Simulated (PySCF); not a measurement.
# C4H9FO2S: a tour of settings, part 2 of 2

PySCF 2.14.0. Atoms count from 0.

## (4) NMR shieldings: PBE0/pcSseg-1

What the job is given:

```
{"job": {"kind": "nmr", "xc": "PBE0", "basis": "pcSseg-1", "pop": true, "scf": {"guess": "1e", "max_cycle": 72}}, "charge": 0, "multiplicity": 1}
C     -2.817287     0.596101    -0.514412
S     -1.240302    -0.030931     0.541450
O     -0.832418     1.111322     1.556135
O     -1.566622    -1.454464     1.146476
C      0.203621    -0.265724    -0.833581
C      1.549016    -0.907818    -0.077440
C      2.392581     0.266619     0.769085
F      3.025210     1.236924    -0.210109
H     -3.115774    -0.259283    -1.285856
H     -2.514034     1.604723    -1.068582
H     -3.709034     0.795918     0.249680
H      0.434094     0.802197    -1.317067
H     -0.244537    -1.015326    -1.648748
H      2.283546    -1.403870    -0.890031
H      1.187315    -1.758987     0.687773
H      3.293975    -0.211233     1.406891
H      1.662953     0.907063     1.477436
```

Method: GIAO PBE0/pcSseg-1 NMR shielding, non-relativistic, gas phase.

What it wrote:

```text
final grid: 138952 points
cycle   1  E = -404.6496102030  dE =  1.756e+02  |g| = 2.368e+01  |ddm| = 7.629e+01
cycle   2  E = -453.2970547448  dE = -4.865e+01  |g| = 3.227e+01  |ddm| = 8.239e+01
cycle   3  E = -672.1919262944  dE = -2.189e+02  |g| = 1.694e+01  |ddm| = 2.157e+01
cycle   4  E = -715.2893994140  dE = -4.310e+01  |g| = 1.790e+01  |ddm| = 3.384e+01
cycle   5  E = -745.0750066311  dE = -2.979e+01  |g| = 9.917e+00  |ddm| = 3.007e+01
cycle   6  E = -722.7660822231  dE =  2.231e+01  |g| = 1.183e+01  |ddm| = 2.546e+01
cycle   7  E = -803.5666831248  dE = -8.080e+01  |g| = 3.072e+00  |ddm| = 1.687e+01
cycle   8  E = -792.1424278821  dE =  1.142e+01  |g| = 5.833e+00  |ddm| = 9.609e+00
cycle   9  E = -805.0687443788  dE = -1.293e+01  |g| = 1.307e+00  |ddm| = 9.400e+00
cycle  10  E = -805.3314419001  dE = -2.627e-01  |g| = 8.382e-01  |ddm| = 1.459e+00
cycle  11  E = -805.4408180318  dE = -1.094e-01  |g| = 5.101e-01  |ddm| = 9.054e-01
cycle  12  E = -805.4761325749  dE = -3.531e-02  |g| = 3.246e-01  |ddm| = 5.311e-01
cycle  13  E = -805.4973866050  dE = -2.125e-02  |g| = 8.832e-02  |ddm| = 3.015e-01
cycle  14  E = -805.4990602519  dE = -1.674e-03  |g| = 3.053e-02  |ddm| = 8.537e-02
cycle  15  E = -805.4992111723  dE = -1.509e-04  |g| = 1.149e-02  |ddm| = 2.518e-02
cycle  16  E = -805.4992330100  dE = -2.184e-05  |g| = 6.252e-03  |ddm| = 1.337e-02
cycle  17  E = -805.4992435428  dE = -1.053e-05  |g| = 1.637e-03  |ddm| = 6.823e-03
cycle  18  E = -805.4992438838  dE = -3.410e-07  |g| = 1.062e-03  |ddm| = 1.766e-03
cycle  19  E = -805.4992440968  dE = -2.130e-07  |g| = 1.108e-04  |ddm| = 8.499e-04
cycle  20  E = -805.4992440981  dE = -1.361e-09  |g| = 8.333e-05  |ddm| = 1.522e-04
cycle  21  E = -805.4992440997  dE = -1.569e-09  |g| = 2.978e-05  |ddm| = 7.563e-05
cycle  22  E = -805.4992440999  dE = -1.742e-10  |g| = 7.599e-06  |ddm| = 2.699e-05
converged SCF energy = -805.4992440999

GIAO shielding tensors (ppm)
atom      isotropic    diamagn.    paramagn.     s11        s22        s33       span
  0 C       96.330     252.334    -156.004     58.471     66.327    164.191    105.721
  1 S       32.571    1051.119   -1018.548   -150.556     12.762    235.509    386.065
  2 O      -52.336     400.243    -452.579   -100.175    -73.175     16.340    116.516
  3 O      -44.124     399.395    -443.519   -109.969    -83.259     60.855    170.825
  4 C       81.718     256.576    -174.858     49.940     54.244    140.970     91.030
  5 C      123.005     248.364    -125.360    112.820    115.450    140.745     27.925
  6 C       63.967     244.306    -180.339     25.253     43.915    122.735     97.483
  7 F      353.872     473.027    -119.156    282.780    355.385    423.450    140.670
  8 H       25.898      26.346      -0.447     23.760     24.118     29.816      6.056
  9 H       25.759      27.025      -1.266     23.715     24.162     29.400      5.685
 10 H       25.257      23.816       1.441     22.977     23.695     29.099      6.122
 11 H       25.050      30.635      -5.585     22.090     26.270     26.790      4.700
 12 H       25.665      30.331      -4.666     22.625     26.036     28.334      5.708
 13 H       26.161      26.784      -0.624     22.423     24.905     31.154      8.731
 14 H       25.868      28.634      -2.765     22.217     26.459     28.928      6.710
 15 H       24.113      24.240      -0.128     20.564     24.524     27.250      6.686
 16 H       23.226      27.051      -3.826     19.426     24.185     26.066      6.640
```

Run time: 43 s. Hardware: 1 thread of Intel Xeon Platinum 8488C, shared host; peak memory 0.92 GiB.

All coordinates were scaled by 1.1, so these values belong to a distorted geometry and are kept out of the summary.

## (5) Shielding tensors: KT2/def2-SVP

What the job is given:

```
{"job": {"kind": "nmr", "xc": "KT2", "basis": "def2-SVP", "pop": false, "scf": {"guess": "atom"}}, "charge": 0, "multiplicity": 1}
C     -2.561170     0.541910    -0.467647
S     -1.127547    -0.028119     0.492227
O     -0.756744     1.010293     1.414668
O     -1.424202    -1.322240     1.042251
C      0.185110    -0.241567    -0.757801
C      1.408196    -0.825289    -0.070400
C      2.175074     0.242381     0.699168
F      2.750191     1.124476    -0.191008
H     -2.832522    -0.235712    -1.168960
H     -2.285485     1.458839    -0.971438
H     -3.371849     0.723562     0.226982
H      0.394631     0.729270    -1.197334
H     -0.222306    -0.923024    -1.498862
H      2.075951    -1.276245    -0.809119
H      1.079377    -1.599079     0.625248
H      2.994523    -0.192030     1.278992
H      1.511775     0.824603     1.343124
```

Level: GIAO KT2/def2-SVP NMR shielding, non-relativistic, gas phase.

What it wrote:

```text
final grid: 138952 points
cycle   1  E = -814.4064418286  dE =  2.505e+00  |g| = 1.757e+00  |ddm| = 4.775e+00
cycle   2  E = -812.9664156578  dE =  1.440e+00  |g| = 3.138e+00  |ddm| = 5.722e+00
cycle   3  E = -814.9699615858  dE = -2.004e+00  |g| = 6.711e-01  |ddm| = 4.626e+00
cycle   4  E = -815.0751883315  dE = -1.052e-01  |g| = 1.858e-01  |ddm| = 9.196e-01
cycle   5  E = -815.0823379754  dE = -7.150e-03  |g| = 5.728e-02  |ddm| = 2.188e-01
cycle   6  E = -815.0831022402  dE = -7.643e-04  |g| = 1.574e-02  |ddm| = 8.941e-02
cycle   7  E = -815.0831656884  dE = -6.345e-05  |g| = 4.186e-03  |ddm| = 2.319e-02
cycle   8  E = -815.0831698813  dE = -4.193e-06  |g| = 1.448e-03  |ddm| = 6.966e-03
cycle   9  E = -815.0831702330  dE = -3.517e-07  |g| = 8.192e-04  |ddm| = 2.136e-03
cycle  10  E = -815.0831703584  dE = -1.253e-07  |g| = 2.296e-04  |ddm| = 1.049e-03
cycle  11  E = -815.0831703687  dE = -1.032e-08  |g| = 7.975e-05  |ddm| = 3.537e-04
cycle  12  E = -815.0831703700  dE = -1.376e-09  |g| = 2.726e-05  |ddm| = 9.826e-05
cycle  13  E = -815.0831703702  dE = -1.194e-10  |g| = 8.256e-06  |ddm| = 2.697e-05
converged SCF energy = -815.0831703702

GIAO shielding tensors (ppm)
atom      isotropic    diamagn.    paramagn.     s11        s22        s33       span
  0 C      150.916     251.720    -100.804    124.543    130.272    197.935     73.392
  1 S      305.883    1055.488    -749.605    173.229    290.028    454.393    281.164
  2 O      129.385     399.228    -269.843     81.964    113.665    192.526    110.562
  3 O      140.321     397.838    -257.516     79.373    104.921    236.670    157.297
  4 C      141.973     257.938    -115.965    121.738    124.663    179.517     57.780
  5 C      169.505     251.078     -81.573    159.128    165.615    183.772     24.644
  6 C      115.297     245.761    -130.464     82.987     98.857    164.046     81.059
  7 F      424.938     472.458     -47.521    379.875    431.387    463.552     83.677
  8 H       29.317      30.142      -0.825     26.245     27.529     34.178      7.933
  9 H       29.149      30.887      -1.738     26.151     27.785     33.511      7.360
 10 H       28.988      27.460       1.528     26.541     26.861     33.562      7.021
 11 H       28.467      35.362      -6.895     25.175     29.369     30.857      5.682
 12 H       29.218      34.289      -5.071     25.456     29.192     33.006      7.550
 13 H       29.723      29.343       0.380     25.046     27.987     36.136     11.090
 14 H       29.117      32.727      -3.611     24.644     29.706     33.000      8.356
 15 H       27.177      27.307      -0.130     22.653     27.763     31.115      8.462
 16 H       26.052      32.623      -6.572     21.248     26.786     30.122      8.874
```

Wall time 29 s (1 thread of Intel Xeon Platinum 8488C, shared host).

The references, computed at this level on geometries of the same kind, shield at (ppm): ¹H TMS 31.68, ¹³C TMS 195.0, ¹⁹F CFCl3 170.3, ¹⁷O H2O 339.3. Their shielding less the atom's gives the shift. The references are single molecules in the gas phase, so shifts against H2O, NH3, PH3, H3PO4 or CFCl3 are not on the usual liquid scales and can be off by tens of ppm. Atoms listed in one row are averaged.

| atoms | environment | σ (ppm) | δ (ppm) |
| --- | --- | --- | --- |
| C6 | sp3 CH2 bonded to F | 115.3 | 79.7 |
| C4 | sp3 CH2 bonded to S | 142.0 | 53.0 |
| C0 | methyl carbon bonded to S | 150.9 | 44.0 |
| C5 | sp3 CH2 | 169.5 | 25.4 |
| H15, H16 | hydrogen on an sp3 CH2 bonded to F | 26.61 | 5.07 |
| H11, H12 | hydrogen on an sp3 CH2 bonded to S | 28.84 | 2.84 |
| H8, H9, H10 | hydrogen on a methyl carbon bonded to S | 29.15 | 2.53 |
| H13, H14 | hydrogen on an sp3 CH2 | 29.42 | 2.26 |
| S1 | sulfone sulfur | 306 | – |
| O2, O3 | S=O oxygen | 134.9 | 204.5 |
| F7 | fluorine on an sp3 carbon | 424.9 | -254.7 |

## (6) Outcome

The summary covers parts 1 to 2.

| quantity | value |
| --- | --- |
| lowest singlet (LDA/6-31G) | 7.10 eV (175 nm), f = 0.035 |
| brightest single state of those computed | state 6, 7.83 eV, f = 0.088 |
| largest coupling of the table (PBE0/def2-SVP) | ¹J(C,F) C6–F7, -268.2 Hz |
| ¹³C shifts against TMS (KT2/def2-SVP) | 79.7, 53.0, 44.0, 25.4 ppm |
| ¹H shifts against TMS (KT2/def2-SVP, means over atoms taken as alike) | 5.07, 2.84, 2.53, 2.26 ppm |
| ¹⁷O shifts against H2O (KT2/def2-SVP, means over atoms taken as alike) | 204.5 ppm |
| ¹⁹F shifts against CFCl3 (KT2/def2-SVP) | -254.7 ppm |
| shieldings of S (KT2/def2-SVP) | S1 305.9 ppm |
| property runs in this session | 4, of which 0 failed and 1 gave unsound results |

In words: Single values in the summary come from the first sound run of each kind (LDA/6-31G; PBE0/def2-SVP; KT2/def2-SVP), which need not be the best level. The first singlet state (HOMO→LUMO 0.54, HOMO−1→LUMO 0.28) lies at 7.10 eV and is weak; of the 12 states computed, the strongest absorption comes from state 6 at 7.83 eV. The basis of LDA/6-31G has no diffuse functions, so Rydberg states are missing and the high states are unreliable. In the run at PBE0/def2-SVP, the largest coupling of the table is C6–F7, -268.2 Hz, of which the Fermi-contact term gives -318.3 Hz. Couplings across rotatable bonds belong to this one conformer; where others are populated, the observed values are averages, and the simulated multiplets take (2 J gauche + J anti)/3 across rotating chain bonds. At KT2/def2-SVP: Shielding is most anisotropic at S1 (span 281 ppm, paramagnetic term -750 ppm). Couplings from bases without tight functions are rough.
